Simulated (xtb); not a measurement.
# C2H3ClGaNO (SMILES [CH3][Ga]([Cl])[N]=C=O) at GFN2-xTB

What is the vertical ionisation energy of C2H3ClGaNO at GFN2-xTB? 

The results are computed with xtb 6.7.1.

19 further runs of the same task are left out: 19 set aside as unsound or not needed.

### 1 The system as given

The species is C2H3ClGaNO (9 atoms), meant as a singlet with charge 0. SMILES: `[CH3][Ga]([Cl])[N]=C=O`. The shape comes from GFN2-xTB, which is rough for such elements, and wasn't checked as a minimum. This is one conformer, not always the lowest.

Bond lengths: C1–Ga2 2.023 Å, Ga2–Cl3 2.083 Å, Ga2–N4 1.850 Å, N4–C5 1.194 Å, C5–O6 1.157 Å, C1–H7 1.091 Å, C1–H8 1.091 Å, C1–H9 1.091 Å. Some angles: C1–Ga2–Cl3 131.9°, C1–Ga2–N4 114.4°, Cl3–Ga2–N4 113.6°, Ga2–N4–C5 165.6°, N4–C5–O6 177.6°, Ga2–C1–H7 109.5°, Ga2–C1–H8 109.2°, Ga2–C1–H9 110.2°, H7–C1–H8 108.4°, H7–C1–H9 109.4°.

### 2 Energy and forces at GFN2-xTB

Input file .CHRG:

```
0
```

Input file .UHF:

```
0
```

Input file input.xyz:

```xyz
9

C     -0.68631    -1.34115     0.97948
Ga     0.73581    -0.29688    -0.01015
Cl     2.76667    -0.64886    -0.30872
N      0.13018     1.26348    -0.79844
C      0.02498     2.29556    -1.38962
O     -0.12443     3.29566    -1.95142
H     -0.95598    -0.81213     1.89504
H     -1.57490    -1.42002     0.35190
H     -0.31602    -2.33566     1.23194
```

Run with:

```sh
$ xtb --gfn 2 --grad --json -P 1 -- input.xyz > xtb.out
```

What it wrote:

```text
* xtb version 6.7.1
[...]
          :  # basis functions                  39          :
[...]
          :  # electrons                        32          :
[...]
          :  Hamiltonian                  GFN2-xTB          :
[...]
          :  net charge                          0          :
          :  unpaired electrons                  0          :
[...]
   *** convergence criteria satisfied after 14 iterations ***
[...]
         ::                     SUMMARY                     ::
         :::::::::::::::::::::::::::::::::::::::::::::::::::::
         :: total energy             -18.642200936480 Eh    ::
         :: gradient norm              0.000548054685 Eh/a0 ::
         :: HOMO-LUMO gap              4.260500413250 eV    ::
         ::.................................................::
         :: SCC energy               -18.835145470904 Eh    ::
         :: -> isotropic ES            0.043376566635 Eh    ::
         :: -> anisotropic ES          0.002521438779 Eh    ::
         :: -> anisotropic XC          0.004731214831 Eh    ::
         :: -> dispersion             -0.005611346882 Eh    ::
         :: repulsion energy           0.192944534424 Eh    ::
         :: add. restraining           0.000000000000 Eh    ::
         :: total charge              -0.000000000000 e     ::
         :::::::::::::::::::::::::::::::::::::::::::::::::::::
[...]
        16        2.0000           -0.4336402             -11.7999 (HOMO)
        17                         -0.2770697              -7.5394 (LUMO)
[...]
     #   Z          covCN         q      C6AA      α(0)
     1   6          3.629    -0.129    23.444     6.973
     2  31          2.467     0.095   216.343    32.985
     3  17          0.793    -0.058   100.843    15.362
     4   7          1.717    -0.256    27.414     7.744
     5   6          1.777     0.335    23.767     7.881
     6   8          0.856    -0.281    19.436     5.911
     7   1          0.924     0.098     1.800     2.098
     8   1          0.925     0.103     1.758     2.074
     9   1          0.924     0.093     1.852     2.128
[...]
     #   Z sym  total        # sym  WBO       # sym  WBO       # sym  WBO
 ---------------------------------------------------------------------------
     1   6      3.991 --     9      0.931     8      0.926     7      0.925
                             2      0.920     3      0.172     4      0.110
     2  31      3.467 --     3      1.303     4      0.942     1      0.920
     3  17      1.564 --     2      1.303     1      0.172
     4   7      3.445 --     5      1.967     2      0.942     6      0.360
                             1      0.110
     5   6      3.944 --     4      1.967     6      1.895
     6   8      2.323 --     5      1.895     4      0.360
     7   1      0.990 --     1      0.925
     8   1      0.989 --     1      0.926
     9   1      0.990 --     1      0.931
 ---------------------------------------------------------------------------
[...]
molecular dipole:
                 x           y           z       tot (Debye)
 q only:       -0.526      -1.396       0.971
   full:       -0.508      -1.368       0.954       4.430
molecular quadrupole (traceless):
[...]
          | TOTAL ENERGY              -18.642200936480 Eh   |
          | GRADIENT NORM               0.000548054685 Eh/α |
          | HOMO-LUMO GAP               4.260500413250 eV   |
           -------------------------------------------------
[...]
```

Standard error:

```text
normal termination of xtb
```

It took 0.038 s on 1 thread of Arm Neoverse N1, shared host.

### 3 The doublet cation, same level

Input file detailed.inp:

```
$chrg 1
$spin 1
$end
```

Input file start.xyz:

```xyz
9

C     -0.686310    -1.341150     0.979480
Ga     0.735810    -0.296880    -0.010150
Cl     2.766670    -0.648860    -0.308720
N      0.130180     1.263480    -0.798440
C      0.024980     2.295560    -1.389620
O     -0.124430     3.295660    -1.951420
H     -0.955980    -0.812130     1.895040
H     -1.574900    -1.420020     0.351900
H     -0.316020    -2.335660     1.231940
```

Run with:

```sh
$ xtb -I detailed.inp --json --gfn 2 --grad -- start.xyz > run.log
```

What it wrote:

```text
* xtb version 6.7.1
[...]
          :  # basis functions                  39          :
[...]
          :  # electrons                        31          :
[...]
          :  Hamiltonian                  GFN2-xTB          :
[...]
          :  net charge                          1          :
          :  unpaired electrons                  1          :
[...]
   *** convergence criteria satisfied after 22 iterations ***
[...]
         ::                     SUMMARY                     ::
         :::::::::::::::::::::::::::::::::::::::::::::::::::::
         :: total energy             -18.104498220994 Eh    ::
         :: gradient norm              0.067983223925 Eh/a0 ::
         :: HOMO-LUMO gap              4.595978097014 eV    ::
         ::.................................................::
         :: SCC energy               -18.297442755418 Eh    ::
         :: -> isotropic ES            0.132323869548 Eh    ::
         :: -> anisotropic ES         -0.013563071685 Eh    ::
         :: -> anisotropic XC          0.005227964703 Eh    ::
         :: -> dispersion             -0.005091829468 Eh    ::
         :: repulsion energy           0.192944534424 Eh    ::
         :: add. restraining           0.000000000000 Eh    ::
         :: total charge               1.000000000000 e     ::
         :::::::::::::::::::::::::::::::::::::::::::::::::::::
[...]
        16        1.0978           -0.6395449             -17.4029 (HOMO)
        17                         -0.4706458             -12.8069 (LUMO)
[...]
     #   Z          covCN         q      C6AA      α(0)
     1   6          3.629    -0.103    22.916     6.894
     2  31          2.467     0.221   213.114    32.738
     3  17          0.793     0.221    92.705    14.729
     4   7          1.717    -0.141    24.749     7.358
     5   6          1.777     0.369    23.137     7.776
     6   8          0.856    -0.100    16.523     5.450
     7   1          0.924     0.178     1.217     1.725
     8   1          0.925     0.182     1.197     1.711
     9   1          0.924     0.173     1.244     1.744
[...]
     #   Z sym  total        # sym  WBO       # sym  WBO       # sym  WBO
 ---------------------------------------------------------------------------
     1   6      3.785 --     9      0.901     7      0.894     8      0.894
                             2      0.819     4      0.166     3      0.104
     2  31      3.297 --     3      1.255     4      0.913     1      0.819
     3  17      1.595 --     2      1.255     4      0.170     1      0.104
     4   7      3.379 --     5      1.858     2      0.913     6      0.266
                             3      0.170     1      0.166
     5   6      3.937 --     6      2.009     4      1.858
     6   8      2.389 --     5      2.009     4      0.266
     7   1      0.965 --     1      0.894
     8   1      0.963 --     1      0.894
     9   1      0.967 --     1      0.901
 ---------------------------------------------------------------------------
[...]
molecular dipole:
                 x           y           z       tot (Debye)
 q only:        0.635      -1.020       0.452
   full:        0.984      -1.010       0.362       3.701
molecular quadrupole (traceless):
[...]
          | TOTAL ENERGY              -18.104498220994 Eh   |
          | GRADIENT NORM               0.067983223925 Eh/α |
          | HOMO-LUMO GAP               4.595978097014 eV   |
           -------------------------------------------------
[...]
```

Standard error:

```text
normal termination of xtb
```

Run time: 0.039 s. Hardware: 1 thread of Arm Neoverse N1, shared host.

### 4 Results

Level: GFN2-xTB.

```
                                          quantity          value
                  singlet C2H3ClGaNO: total energy   -18.64220 Eh
                 singlet C2H3ClGaNO: dipole moment         4.43 D
                   singlet C2H3ClGaNO: HOMO energy      -11.80 eV
                   singlet C2H3ClGaNO: LUMO energy       -7.54 eV
                 singlet C2H3ClGaNO: HOMO–LUMO gap        4.26 eV
             singlet C2H3ClGaNO: dispersion energy  -14.73 kJ/mol
      singlet C2H3ClGaNO: largest force on an atom     0.020 eV/Å
singlet C2H3ClGaNO: mean polarisability (D4 model)     83.2 bohr³
                      doublet cation: total energy   -18.10450 Eh
       doublet cation: HOMO energy (partly filled)      -17.40 eV
                       doublet cation: LUMO energy      -12.81 eV
                 doublet cation: dispersion energy  -13.37 kJ/mol
          doublet cation: largest force on an atom     2.792 eV/Å
    doublet cation: mean polarisability (D4 model)     80.1 bohr³
vertical ionisation energy (to the doublet cation)      14.632 eV
```

In words: Removing an electron at fixed nuclei costs 14.63 eV (1412 kJ/mol). xTB total energies overstate such differences by several eV unless an empirical shift is taken off; none is applied here. Mulliken charges (singlet C2H3ClGaNO) run from -0.28 on O6 to +0.34 on C5. Mulliken charges (doublet cation) run from -0.14 on N4 to +0.37 on C5.
